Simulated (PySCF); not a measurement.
# C4H8Si: core binding energies at several levels of theory, part 3 of 4

PySCF 2.14.0. Atoms count from 0. Earlier steps stand in the parts before.

### 7 Core holes by ΔSCF: HF, X2C

What the job is given:

```
{"job": {"kind": "xps", "xc": "HF"}, "charge": 0, "multiplicity": 1}
C      1.743810    -0.942335     0.373171
C      0.903176    -0.422644    -0.770043
C      0.357758     0.956438    -0.791631
C     -0.535929     0.031517    -0.556961
Si    -2.258098    -0.512519    -0.180505
H      2.815679    -0.752445     0.198791
H      1.619051    -2.030300     0.497709
H      1.463964    -0.457975     1.321670
H      1.139873    -0.898407    -1.737084
H      0.576269     2.017512    -0.898407
H     -2.720347    -1.464924    -1.235199
H     -2.282225    -1.220090     1.135408
H     -3.183289     0.658322    -0.127690
```

Method: delta-SCF UKS HF, pcX-2 on the ionised atom, pcseg-1 elsewhere, spin-free X2C.

Standard output:

```text
ground state, core basis on atom 0 (C), 145 functions
  cycle   1  E = -445.47327769  |g| = 3.65e-01
  cycle   2  E = -445.52822486  |g| = 1.06e-01
  cycle   3  E = -445.53276738  |g| = 4.11e-02
  cycle   4  E = -445.53331096  |g| = 6.95e-03
  cycle   5  E = -445.53333049  |g| = 2.30e-03
  cycle   6  E = -445.53333255  |g| = 8.29e-04
  cycle   7  E = -445.53333286  |g| = 2.09e-04
  E(ground) = -445.53333286 Eh
hole in C 1s of atom 0
  cycle   1  E = -434.31441102  |g| = 1.49e+00
  cycle   2  E = -434.67103671  |g| = 7.56e-01
  cycle   3  E = -434.85950788  |g| = 1.07e-01
  cycle   4  E = -434.86437840  |g| = 2.43e-02
  cycle   5  E = -434.86493030  |g| = 1.54e-02
  cycle   6  E = -434.86536454  |g| = 8.14e-03
  cycle   7  E = -434.86552983  |g| = 3.02e-03
  cycle   8  E = -434.86554484  |g| = 1.11e-03
  cycle   9  E = -434.86554697  |g| = 4.22e-04
  E(ion) = -434.86554697 Eh   <S^2> = 0.7862   hole on atom = 1.000   binding energy = 290.285 eV
ground state, core basis on atom 1 (C), 145 functions
  cycle   1  E = -445.53788693  |g| = 2.93e-02
  cycle   2  E = -445.53799922  |g| = 5.33e-03
  cycle   3  E = -445.53800658  |g| = 2.46e-03
  cycle   4  E = -445.53800819  |g| = 3.61e-04
  E(ground) = -445.53800819 Eh
hole in C 1s of atom 1
  cycle   1  E = -434.28396895  |g| = 1.50e+00
  cycle   2  E = -434.58381981  |g| = 8.90e-01
  cycle   3  E = -434.84735272  |g| = 1.29e-01
  cycle   4  E = -434.85498442  |g| = 2.77e-02
  cycle   5  E = -434.85577139  |g| = 1.68e-02
  cycle   6  E = -434.85624530  |g| = 1.06e-02
  cycle   7  E = -434.85654777  |g| = 4.97e-03
  cycle   8  E = -434.85660741  |g| = 1.96e-03
  cycle   9  E = -434.85661608  |g| = 6.84e-04
  cycle  10  E = -434.85661729  |g| = 3.99e-04
  E(ion) = -434.85661729 Eh   <S^2> = 0.7986   hole on atom = 1.000   binding energy = 290.655 eV
ground state, core basis on atom 2 (C), 145 functions
  cycle   1  E = -445.53733890  |g| = 2.87e-02
  cycle   2  E = -445.53743337  |g| = 6.71e-03
  cycle   3  E = -445.53744338  |g| = 3.33e-03
  cycle   4  E = -445.53744615  |g| = 4.27e-04
  E(ground) = -445.53744615 Eh
hole in C 1s of atom 2
  cycle   1  E = -434.28136051  |g| = 1.50e+00
  cycle   2  E = -434.55306051  |g| = 9.56e-01
  cycle   3  E = -434.85537855  |g| = 1.51e-01
  cycle   4  E = -434.86673278  |g| = 4.77e-02
  cycle   5  E = -434.86851459  |g| = 2.46e-02
  cycle   6  E = -434.87012417  |g| = 1.76e-02
  cycle   7  E = -434.87161343  |g| = 1.35e-02
  cycle   8  E = -434.87257315  |g| = 1.06e-02
  cycle   9  E = -434.87352932  |g| = 6.44e-03
  cycle  10  E = -434.87390321  |g| = 2.38e-03
  cycle  11  E = -434.87392983  |g| = 1.05e-03
  cycle  12  E = -434.87393403  |g| = 5.37e-04
  cycle  13  E = -434.87393471  |g| = 3.11e-04
  E(ion) = -434.87393471 Eh   <S^2> = 1.0060   hole on atom = 1.000   binding energy = 290.169 eV
ground state, core basis on atom 3 (C), 145 functions
  cycle   1  E = -445.53897405  |g| = 2.96e-02
  cycle   2  E = -445.53908226  |g| = 8.28e-03
  cycle   3  E = -445.53909504  |g| = 4.80e-03
  cycle   4  E = -445.53910058  |g| = 3.27e-04
  E(ground) = -445.53910058 Eh
hole in C 1s of atom 3
  cycle   1  E = -434.30500439  |g| = 1.51e+00
  cycle   2  E = -434.55116410  |g| = 9.84e-01
  cycle   3  E = -434.87768059  |g| = 1.60e-01
  cycle   4  E = -434.88960863  |g| = 4.43e-02
  cycle   5  E = -434.89115502  |g| = 2.29e-02
  cycle   6  E = -434.89256684  |g| = 1.71e-02
  cycle   7  E = -434.89414081  |g| = 1.31e-02
  cycle   8  E = -434.89523580  |g| = 9.91e-03
  cycle   9  E = -434.89610903  |g| = 5.84e-03
  cycle  10  E = -434.89639350  |g| = 2.29e-03
  cycle  11  E = -434.89642009  |g| = 1.08e-03
  cycle  12  E = -434.89642388  |g| = 5.53e-04
  cycle  13  E = -434.89642462  |g| = 2.96e-04
  E(ion) = -434.89642462 Eh   <S^2> = 1.0057   hole on atom = 1.000   binding energy = 289.602 eV
ground state, core basis on atom 4 (Si), 156 functions
  cycle   1  E = -445.60156628  |g| = 7.34e-02
  cycle   2  E = -445.60179134  |g| = 9.85e-03
  cycle   3  E = -445.60181007  |g| = 4.70e-03
  cycle   4  E = -445.60181597  |g| = 1.12e-03
  cycle   5  E = -445.60181648  |g| = 3.64e-04
  E(ground) = -445.60181648 Eh
hole in Si 1s of atom 4
  cycle   1  E = -376.65513108  |g| = 4.32e+00
  cycle   2  E = -377.59505186  |g| = 1.01e+00
  cycle   3  E = -377.69901674  |g| = 1.23e-01
  cycle   4  E = -377.70390740  |g| = 5.72e-02
  cycle   5  E = -377.70551718  |g| = 7.29e-03
  cycle   6  E = -377.70557561  |g| = 3.90e-03
  cycle   7  E = -377.70559589  |g| = 2.02e-03
  cycle   8  E = -377.70560689  |g| = 1.08e-03
  cycle   9  E = -377.70561118  |g| = 6.49e-04
  cycle  10  E = -377.70561303  |g| = 5.61e-04
  cycle  11  E = -377.70561441  |g| = 5.42e-04
  cycle  12  E = -377.70561583  |g| = 5.36e-04
  cycle  13  E = -377.70561974  |g| = 5.24e-04
  cycle  14  E = -377.70562927  |g| = 4.96e-04
  E(ion) = -377.70562927 Eh   <S^2> = 0.7562   hole on atom = 1.000   binding energy = 1847.549 eV
hole in Si 2p of atom 4
  cycle   1  E = -441.36724480  |g| = 1.20e+00
  cycle   2  E = -441.64960049  |g| = 4.12e-01
  cycle   3  E = -441.68515056  |g| = 6.84e-02
  cycle   4  E = -441.68722771  |g| = 2.98e-02
  cycle   5  E = -441.68773190  |g| = 6.80e-03
  cycle   6  E = -441.68781018  |g| = 4.10e-03
  cycle   7  E = -441.68784280  |g| = 2.04e-03
  cycle   8  E = -441.68785556  |g| = 1.23e-03
  cycle   9  E = -441.68786200  |g| = 1.05e-03
  cycle  10  E = -441.68786741  |g| = 1.01e-03
  cycle  11  E = -441.68787334  |g| = 9.96e-04
  cycle  12  E = -441.68788696  |g| = 9.66e-04
  cycle  13  E = -441.68792691  |g| = 8.75e-04
  cycle  14  E = -441.68799334  |g| = 7.67e-04
  cycle  15  E = -441.68799272  |g| = 5.08e-04
  cycle  16  E = -441.68800670  |g| = 7.50e-04
  cycle  17  E = -441.68800211  |g| = 5.93e-04
  cycle  18  E = -441.68800789  |g| = 1.30e-04
  E(ion) = -441.68800789 Eh   <S^2> = 0.7978   hole on atom = 1.002   binding energy = 106.500 eV
  2p3/2 = 106.299 eV   2p1/2 = 106.893 eV
```

Wall time 27 s (1 thread of Arm Neoverse V1, shared host); peak memory 0.56 GiB.

The holes in one table. −ε is the ground-state orbital energy:

| hole | stands for | environment | ΔSCF (eV; 2p as the shell's mean) | −ε (eV) | ⟨S²⟩ |
| --- | --- | --- | --- | --- | --- |
| C1s on C0 | C0 | methyl carbon | 290.29 | 305.3 | 0.786 |
| C1s on C1 | C1 | three-membered-ring carbon | 290.66 | 306.2 | 0.799 |
| C1s on C2 | C2 | alkene CH | 290.17 (doubtful) | 306.3 | 1.006 |
| C1s on C3 | C3 | fully substituted alkene carbon | 289.60 (doubtful) | 305.7 | 1.006 |
| Si1s on Si4 | Si4 | silicon bonded to C, 3 H | 1847.55 | 1876.1 | 0.756 |
| Si2p on Si4 | Si4 | silicon bonded to C, 3 H | 106.50 | 115.2 | 0.798 |

Doubtful: the ion did not converge, its hole moved, or its ⟨S²⟩ is well above 0.75.

With the spin-orbit splitting: Si4 2p3/2 106.30, 2p1/2 106.89 eV. The table gives each 2p level as the mean over the whole 2p shell (two parts 2p3/2, one part 2p1/2), which differs a little from the single hole in the log.

### 8 Core-electron binding energies: SCAN, X2C

Same as in step 7 but for these lines:

```diff
@@ -1,2 +1,2 @@
-{"job": {"kind": "xps", "xc": "HF"}, "charge": 0, "multiplicity": 1}
+{"job": {"kind": "xps", "basis": "pcX-1"}, "charge": 0, "multiplicity": 1}
 C      1.743810    -0.942335     0.373171
```

Level: delta-SCF UKS SCAN, pcX-1 on the ionised atom, pcseg-1 elsewhere, spin-free X2C.

Standard output:

```text
ground state, core basis on atom 0 (C), 124 functions
  cycle   1  E = -447.05909326  |g| = 4.33e-01
  cycle   2  E = -447.01399049  |g| = 5.91e-01
  cycle   3  E = -447.11139961  |g| = 6.96e-02
  cycle   4  E = -447.11200270  |g| = 5.03e-02
  cycle   5  E = -447.11261721  |g| = 1.73e-02
  cycle   6  E = -447.11269583  |g| = 4.09e-03
  cycle   7  E = -447.11270087  |g| = 8.58e-04
  cycle   8  E = -447.11270093  |g| = 3.70e-04
  E(ground) = -447.15154980 Eh
hole in C 1s of atom 0
  cycle   1  E = -435.88447087  |g| = 1.50e+00
  cycle   2  E = -435.26119910  |g| = 1.77e+00
  cycle   3  E = -436.38300461  |g| = 3.62e-01
  cycle   4  E = -436.42097071  |g| = 1.93e-01
  cycle   5  E = -436.44009362  |g| = 4.67e-02
  cycle   6  E = -436.44062159  |g| = 3.19e-02
  cycle   7  E = -436.44116880  |g| = 5.17e-03
  cycle   8  E = -436.44118371  |g| = 2.85e-03
  cycle   9  E = -436.44119070  |g| = 1.01e-03
  cycle  10  E = -436.44119054  |g| = 4.14e-04
  E(ion) = -436.47904896 Eh   <S^2> = 0.7676   hole on atom = 1.000   binding energy = 290.414 eV
ground state, core basis on atom 1 (C), 124 functions
  cycle   1  E = -447.11329857  |g| = 4.36e-02
  cycle   2  E = -447.11303229  |g| = 5.29e-02
  cycle   3  E = -447.11371720  |g| = 3.89e-03
  cycle   4  E = -447.11371842  |g| = 3.23e-03
  cycle   5  E = -447.11372240  |g| = 5.78e-04
  cycle   6  E = -447.11372363  |g| = 2.83e-04
  E(ground) = -447.15235352 Eh
hole in C 1s of atom 1
  cycle   1  E = -435.85133144  |g| = 1.51e+00
  cycle   2  E = -434.88823189  |g| = 2.01e+00
  cycle   3  E = -436.36486999  |g| = 3.80e-01
  cycle   4  E = -436.42164801  |g| = 1.06e-01
  cycle   5  E = -436.42588746  |g| = 4.94e-02
  cycle   6  E = -436.42726319  |g| = 1.57e-02
  cycle   7  E = -436.42735707  |g| = 9.69e-03
  cycle   8  E = -436.42741506  |g| = 2.79e-03
  cycle   9  E = -436.42742234  |g| = 1.11e-03
  cycle  10  E = -436.42742608  |g| = 5.38e-04
  cycle  11  E = -436.42742611  |g| = 2.63e-04
  E(ion) = -436.46471372 Eh   <S^2> = 0.7732   hole on atom = 1.000   binding energy = 290.825 eV
ground state, core basis on atom 2 (C), 124 functions
  cycle   1  E = -447.11344562  |g| = 4.55e-02
  cycle   2  E = -447.11199426  |g| = 8.68e-02
  cycle   3  E = -447.11385012  |g| = 1.57e-02
  cycle   4  E = -447.11390843  |g| = 6.08e-03
  cycle   5  E = -447.11391869  |g| = 1.24e-03
  cycle   6  E = -447.11391899  |g| = 3.17e-04
  E(ground) = -447.15316272 Eh
hole in C 1s of atom 2
  cycle   1  E = -435.85185494  |g| = 1.51e+00
  cycle   2  E = -434.40259335  |g| = 2.13e+00
  cycle   3  E = -436.32164575  |g| = 4.44e-01
  cycle   4  E = -436.41390501  |g| = 2.00e-01
  cycle   5  E = -436.43164192  |g| = 1.27e-01
  cycle   6  E = -436.43976217  |g| = 1.72e-02
  cycle   7  E = -436.43996927  |g| = 8.53e-03
  cycle   8  E = -436.44004869  |g| = 4.52e-03
  cycle   9  E = -436.44008842  |g| = 2.97e-03
  cycle  10  E = -436.44010714  |g| = 1.73e-03
  cycle  11  E = -436.44011071  |g| = 6.62e-04
  cycle  12  E = -436.44011141  |g| = 2.01e-04
  E(ion) = -436.47778833 Eh   <S^2> = 0.8110   hole on atom = 1.000   binding energy = 290.492 eV
ground state, core basis on atom 3 (C), 124 functions
  cycle   1  E = -447.11240221  |g| = 5.96e-02
  cycle   2  E = -447.10803643  |g| = 1.40e-01
  cycle   3  E = -447.11322327  |g| = 6.68e-03
  cycle   4  E = -447.11323641  |g| = 2.67e-03
  cycle   5  E = -447.11323967  |g| = 1.08e-03
  cycle   6  E = -447.11323998  |g| = 1.83e-04
  E(ground) = -447.15255492 Eh
hole in C 1s of atom 3
  cycle   1  E = -435.86420972  |g| = 1.52e+00
  cycle   2  E = -434.70888657  |g| = 2.07e+00
  cycle   3  E = -436.29496976  |g| = 5.74e-01
  cycle   4  E = -436.39265143  |g| = 3.32e-01
  cycle   5  E = -436.44734323  |g| = 8.96e-02
  cycle   6  E = -436.45194482  |g| = 2.33e-02
  cycle   7  E = -436.45226246  |g| = 9.59e-03
  cycle   8  E = -436.45238529  |g| = 4.97e-03
  cycle   9  E = -436.45244357  |g| = 4.02e-03
  cycle  10  E = -436.45247996  |g| = 2.70e-03
  cycle  11  E = -436.45250027  |g| = 1.28e-03
  cycle  12  E = -436.45250540  |g| = 5.11e-04
  cycle  13  E = -436.45250717  |g| = 1.87e-04
  E(ion) = -436.49036080 Eh   <S^2> = 0.8249   hole on atom = 1.000   binding energy = 290.133 eV
ground state, core basis on atom 4 (Si), 136 functions
  cycle   1  E = -447.21017582  |g| = 1.84e-01
  cycle   2  E = -447.20874795  |g| = 8.76e-02
  cycle   3  E = -447.20571888  |g| = 1.35e-01
  cycle   4  E = -447.21061909  |g| = 1.36e-02
  cycle   5  E = -447.21066015  |g| = 4.66e-03
  cycle   6  E = -447.21066918  |g| = 3.11e-04
  E(ground) = -447.20752568 Eh
hole in Si 1s of atom 4
  cycle   1  E = -378.28093680  |g| = 4.35e+00
  cycle   2  E = -378.01194978  |g| = 2.25e+00
  cycle   3  E = -378.38510040  |g| = 1.22e+00
  cycle   4  E = -379.15930504  |g| = 5.77e-01
  cycle   5  E = -379.30841996  |g| = 2.31e-01
  cycle   6  E = -379.33514860  |g| = 7.73e-02
  cycle   7  E = -379.33818346  |g| = 1.88e-02
  cycle   8  E = -379.33836886  |g| = 5.96e-03
  cycle   9  E = -379.33838427  |g| = 2.65e-03
  cycle  10  E = -379.33838824  |g| = 7.34e-04
  cycle  11  E = -379.33838835  |g| = 3.16e-04
  E(ion) = -379.34417369 Eh   <S^2> = 0.7523   hole on atom = 1.000   binding energy = 1846.656 eV
hole in Si 2p of atom 4
  cycle   1  E = -442.93709987  |g| = 1.23e+00
  cycle   2  E = -442.54347982  |g| = 1.26e+00
  cycle   3  E = -443.01492361  |g| = 6.34e-01
  cycle   4  E = -443.23935123  |g| = 2.02e-01
  cycle   5  E = -443.25455225  |g| = 1.00e-01
  cycle   6  E = -443.25988401  |g| = 2.80e-02
  cycle   7  E = -443.26034873  |g| = 5.28e-03
  cycle   8  E = -443.26036110  |g| = 2.42e-03
  cycle   9  E = -443.26036517  |g| = 6.57e-04
  cycle  10  E = -443.26036653  |g| = 4.21e-04
  E(ion) = -443.26865261 Eh   <S^2> = 0.7520   hole on atom = 1.002   binding energy = 107.182 eV
  2p3/2 = 106.963 eV   2p1/2 = 107.583 eV
```

Run time: 32 s. Hardware: 1 thread of Arm Neoverse V1, shared host; peak memory 0.47 GiB.

The holes in one table. −ε is the ground-state orbital energy:

| hole | stands for | environment | ΔSCF (eV; 2p as the shell's mean) | −ε (eV) | ⟨S²⟩ |
| --- | --- | --- | --- | --- | --- |
| C1s on C0 | C0 | methyl carbon | 290.41 | 273.2 | 0.768 |
| C1s on C1 | C1 | three-membered-ring carbon | 290.83 | 274.1 | 0.773 |
| C1s on C2 | C2 | alkene CH | 290.49 | 274.1 | 0.811 |
| C1s on C3 | C3 | fully substituted alkene carbon | 290.13 | 273.7 | 0.825 |
| Si1s on Si4 | Si4 | silicon bonded to C, 3 H | 1846.66 | 1793.5 | 0.752 |
| Si2p on Si4 | Si4 | silicon bonded to C, 3 H | 107.17 | 96.4 | 0.752 |

With the spin-orbit splitting: Si4 2p3/2 106.96, 2p1/2 107.58 eV. The table gives each 2p level as the mean over the whole 2p shell (two parts 2p3/2, one part 2p1/2), which differs a little from the single hole in the log.

(Part 3 of 4 ends here.)
